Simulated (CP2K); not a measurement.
# CH3BClFO (methoxychlorofluoroborane) at PM3

Aim: the vertical ionisation energy of CH3BClFO (methoxychlorofluoroborane) at PM3, from 2 runs. 

The results are computed with CP2K 2026.2.

11 further runs of the same task are left out: 7 that didn't finish, 4 set aside as unsound or not needed.

## 1. Starting point

The species is CH3BClFO (8 atoms), meant as a singlet with charge 0. As SMILES, `COB(F)Cl`. The shape is that of a PBE0-D4/def2-TZVP optimisation. This is one conformer, not always the lowest.

Bond lengths: C1–O2 1.414 Å, O2–B3 1.333 Å, B3–F4 1.320 Å, B3–Cl5 1.765 Å, C1–H6 1.091 Å, C1–H7 1.090 Å, C1–H8 1.091 Å. Angles: C1–O2–B3 126.0°, O2–B3–F4 118.3°, O2–B3–Cl5 124.1°, F4–B3–Cl5 117.7°, O2–C1–H6 108.6°, O2–C1–H7 108.2°, O2–C1–H8 111.7°, H6–C1–H7 109.1°, H6–C1–H8 109.5°, H7–C1–H8 109.7°.

## 2. A single-point energy at PM3

qs.inp reads:

```
&FORCE_EVAL
 METHOD Quickstep
 &DFT
  CHARGE 0
  MULTIPLICITY 1
  &QS
   METHOD PM3
   EPS_DEFAULT 1.0E-10
   &SE
    &COULOMB
     CUTOFF [angstrom] 50
     RC_RANGE [angstrom] 0
    &END COULOMB
    &EXCHANGE
     CUTOFF [angstrom] 50
     RC_RANGE [angstrom] 0
    &END EXCHANGE
   &END SE
  &END QS
  &POISSON
   PERIODIC NONE
   POISSON_SOLVER ANALYTIC
  &END POISSON
  &SCF
   SCF_GUESS ATOMIC
   EPS_SCF 1.0E-07
   MAX_SCF 150
   ADDED_MOS 2
   &DIAGONALIZATION
    ALGORITHM STANDARD
   &END DIAGONALIZATION
   &MIXING
    METHOD DIRECT_P_MIXING
    ALPHA 0.4
   &END MIXING
  &END SCF
  &PRINT
   &MOMENTS
    PERIODIC F
    REFERENCE COM
    MAX_MOMENT 1
   &END MOMENTS
   &MO ON
    ENERGIES T
    OCCUPATION_NUMBERS T
    NDIGITS 6
    &EACH
     QS_SCF 0
    &END EACH
    ADD_LAST NUMERIC
   &END MO
   &HIRSHFELD OFF
   &END HIRSHFELD
  &END PRINT
 &END DFT
 &SUBSYS
  &CELL
   ABC [angstrom] 15.2 15.1 15.7
   PERIODIC NONE
  &END CELL
  &COORD
   C      0.662000    -0.415400     0.804600
   O     -0.122300    -0.654500    -0.347500
   B     -0.782400     0.264900    -1.051400
   F     -1.466600    -0.129900    -2.108800
   Cl    -0.801800     1.985600    -0.658500
   H      1.700600    -0.658800     0.576000
   H      0.308900    -1.072800     1.599700
   H      0.593700     0.623700     1.130000
  &END COORD
  &TOPOLOGY
   &CENTER_COORDINATES
   &END CENTER_COORDINATES
  &END TOPOLOGY
 &END SUBSYS
&END FORCE_EVAL
&GLOBAL
 PROJECT_NAME qs
 RUN_TYPE ENERGY
 PRINT_LEVEL MEDIUM
&END GLOBAL
```

Command:

```sh
$ OMP_NUM_THREADS=1 cp2k.psmp -i qs.inp -o qs.out
```

Output, shortened:

```text
CP2K| version string:                                       CP2K version 2026.2
[...]
 GLOBAL| Method name                                                        CP2K
[...]
 GLOBAL| Run type                                                         ENERGY
[...]
                             - Atoms:                                          8
[...]
                             - Spherical basis functions:                     23
[...]
 Number of electrons:                                                         30
[...]
     1 P_Mix/Diag. 0.40E+00    0.0     0.80394118       -41.4135765927 -4.14E+01
[...]
    20 DIIS/Diag.  0.87E-07    0.0     0.00000006       -46.9613538144 -7.82E-14
  *** SCF run converged in    20 steps ***
  Core-core repulsion energy [eV]:                           2082.24503699687193
  Core Hamiltonian energy [eV]:                             -2077.83439044760053
  Two-electron integral energy [eV]:                        -2564.58814323491561
  Electronic energy [eV]:                                   -3360.12846206505856
  Total energy [eV]:                                        -1277.88342506818685
  Atomic reference energy [eV]:                              1269.34610093185779
  Heat of formation [kcal/mol]:                              -196.87538720064083
[...]
 SE_DIPOLE| Moment [Debye]         -1.39578522       1.33419898      -1.63314609
 SE_DIPOLE| Derivative [a.u.]       0.00000000       0.00000000       0.00000000
 ENERGY| Total FORCE_EVAL ( QS ) energy [hartree]            -46.961353814436535
[...]
```

It took 1.1 s on 1 thread of Intel Xeon at 2.70GHz, shared host; peak memory 0.19 GiB.

## 3. The doublet cation, same level

job.inp reads:

```
&GLOBAL
  PROJECT_NAME job
  RUN_TYPE ENERGY
  PRINT_LEVEL MEDIUM
&END GLOBAL
&FORCE_EVAL
  METHOD Quickstep
  &DFT
    CHARGE 1
    MULTIPLICITY 2
    SPIN_POLARIZED T
    &QS
      METHOD PM3
      EPS_DEFAULT 1.0E-10
      &SE
        &COULOMB
          CUTOFF [angstrom] 50
          RC_RANGE [angstrom] 0
        &END COULOMB
        &EXCHANGE
          CUTOFF [angstrom] 50
          RC_RANGE [angstrom] 0
        &END EXCHANGE
      &END SE
    &END QS
    &POISSON
      PERIODIC NONE
      POISSON_SOLVER ANALYTIC
    &END POISSON
    &SCF
      SCF_GUESS ATOMIC
      EPS_SCF 1.0E-07
      MAX_SCF 40
      &OT ON
        MINIMIZER CG
        PRECONDITIONER FULL_SINGLE_INVERSE
      &END OT
      &OUTER_SCF
        EPS_SCF 1.0E-07
        MAX_SCF 10
      &END OUTER_SCF
    &END SCF
    &PRINT
      &MOMENTS
        PERIODIC F
        REFERENCE COM
        MAX_MOMENT 1
      &END MOMENTS
      &MO_CUBES
        NLUMO 3
        NHOMO -1
        WRITE_CUBE F
      &END MO_CUBES
      &HIRSHFELD OFF
      &END HIRSHFELD
    &END PRINT
  &END DFT
  &SUBSYS
    &CELL
      ABC [angstrom] 15.2 15.1 15.7
      PERIODIC NONE
    &END CELL
    &COORD
      C      0.662000    -0.415400     0.804600
      O     -0.122300    -0.654500    -0.347500
      B     -0.782400     0.264900    -1.051400
      F     -1.466600    -0.129900    -2.108800
      Cl    -0.801800     1.985600    -0.658500
      H      1.700600    -0.658800     0.576000
      H      0.308900    -1.072800     1.599700
      H      0.593700     0.623700     1.130000
    &END COORD
    &TOPOLOGY
      &CENTER_COORDINATES
      &END CENTER_COORDINATES
    &END TOPOLOGY
  &END SUBSYS
&END FORCE_EVAL
```

Command:

```sh
$ OMP_NUM_THREADS=1 cp2k.psmp job.inp > job.out
```

Output, shortened:

```text
CP2K| version string:                                       CP2K version 2026.2
[...]
 GLOBAL| Method name                                                        CP2K
[...]
 GLOBAL| Run type                                                         ENERGY
[...]
                             - Atoms:                                          8
[...]
                             - Spherical basis functions:                     23
[...]
 Number of electrons:                                                         15
[...]
     1 OT CG       0.80E-01    0.0     0.18960200       -41.5672330027 -4.16E+01
[...]
    18 OT CG       0.28E+00    0.0     0.00000007       -46.5548201086 -1.42E-12
  *** SCF run converged in    18 steps ***
  Core-core repulsion energy [eV]:                           2082.24503699687193
  Core Hamiltonian energy [eV]:                             -2018.26324099023850
  Two-electron integral energy [eV]:                        -2661.60575270731442
  Electronic energy [eV]:                                   -3349.06611734389571
  Total energy [eV]:                                        -1266.82108034702378
  Atomic reference energy [eV]:                              1269.34610093185779
  Heat of formation [kcal/mol]:                                58.22836258651609
[...]
 SE_DIPOLE| Moment [Debye]         -0.98961308      -4.05419340      -2.35028352
 SE_DIPOLE| Derivative [a.u.]       0.00000000       0.00000000       0.00000000
 *** WARNING in qs_scf_post_se.F:140 :: Printing of MO cube files not ***
 *** implemented for Semi-Empirical method.                           ***
 ENERGY| Total FORCE_EVAL ( QS ) energy [hartree]            -46.554820108562637
[...]
```

It took 4.5 s on 1 thread of Intel Xeon at 2.70GHz, shared host; peak memory 0.19 GiB.

## 4. What came out

At PM3:

| quantity | value |
| --- | --- |
| singlet CH3BClFO: total energy | -46.96135 Eh |
| singlet CH3BClFO: dipole moment | 2.53 D |
| singlet CH3BClFO: HOMO energy | -11.26 eV |
| singlet CH3BClFO: LUMO energy | -0.53 eV |
| singlet CH3BClFO: HOMO–LUMO gap | 10.73 eV |
| singlet CH3BClFO: heat of formation | -196.9 kcal/mol |
| doublet cation: total energy | -46.55482 Eh |
| doublet cation: heat of formation | 58.2 kcal/mol |
| vertical ionisation energy (to the doublet cation) | 11.062 eV |

What this shows: The vertical ionisation energy comes to 11.06 eV (255 kcal/mol).
